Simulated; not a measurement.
Consider vertical energies of changing the electron count of C₃H₇BO, SMILES BC(=O)CC (the DFT code, driven from Python).

The script reads `c3h7bo.xyz`:
```text
12

B    -1.03750    0.34680    1.63550
C    -0.42910    0.89340    0.29390
O    -0.08900    2.05890    0.20180
C    -0.12880   -0.02970   -0.86350
C     1.14690   -0.75020   -0.75300
H    -1.23890    1.14960    2.52910
H    -1.39890   -0.73280    1.73330
H    -0.19160    0.54750   -1.82020
H    -1.00940   -0.78360   -0.85660
H     1.18350   -1.34440    0.22080
H     1.28180   -1.42090   -1.58100
H     1.98790    0.01040   -0.70620
```

`c3h7bo_ip.py`:
```python
"""Vertical ionisation energy and electron affinity of C3H7BO."""

import dft as az


def energy_of(molecule, charge=0, unpaired=0):
    calc = molecule.calculation().basis(gaussian="def2-SVPD").functional("CAM-B3LYP")
    if charge:
        calc = calc.charge(charge)
    if unpaired:
        calc = calc.spin("collinear", total=unpaired)
    return calc.run(threads=1).report["free_energy_ev"]

geometry = az.Crystal.molecule_from_extxyz("c3h7bo.xyz")

# total-energy differences at one geometry
parent = energy_of(geometry, 0, 0)
cation = energy_of(geometry, 1, 1)
print(f"E(N)   = {parent:.5f} eV")
print(f"E(N-1) = {cation:.5f} eV  (1 unpaired)")
print(f"vertical ionisation energy {cation - parent:.3f} eV")
anion = energy_of(geometry, -1, 1)
print(f"E(N+1) = {anion:.5f} eV  (1 unpaired)")
print(f"vertical electron affinity {parent - anion:.3f} eV" + ("" if anion < parent else " (unbound in this basis)"))
print(f"fundamental gap IP - EA = {cation + anion - 2 * parent:.3f} eV")
```

What does it cost to change the electron count at this fixed geometry?

At this unrelaxed geometry removing an electron costs 9.52 eV and adding one releases 1.20 eV.

The run itself:

```console
$ python c3h7bo_ip.py
E(N)   = -5939.74494 eV
E(N-1) = -5930.22619 eV  (1 unpaired)
vertical ionisation energy 9.519 eV
E(N+1) = -5940.94295 eV  (1 unpaired)
vertical electron affinity 1.198 eV
fundamental gap IP - EA = 8.321 eV
```

Notes:
- Total energies depend on the basis set; only differences at equal settings carry meaning.
- The geometry is a force-field or estimated start, not a minimum of this method, and the basis set is short of its limit. All parts are taken at fixed geometry, without zero-point energy. At an unrelaxed start these energies can be a whole eV from those at the minimum, and a small affinity can change sign.
- The whole script took 30 s on 1 thread of Intel(R) Xeon(R) Processor @ 2.30GHz, with other jobs on the host, peak memory 0.63 GiB.
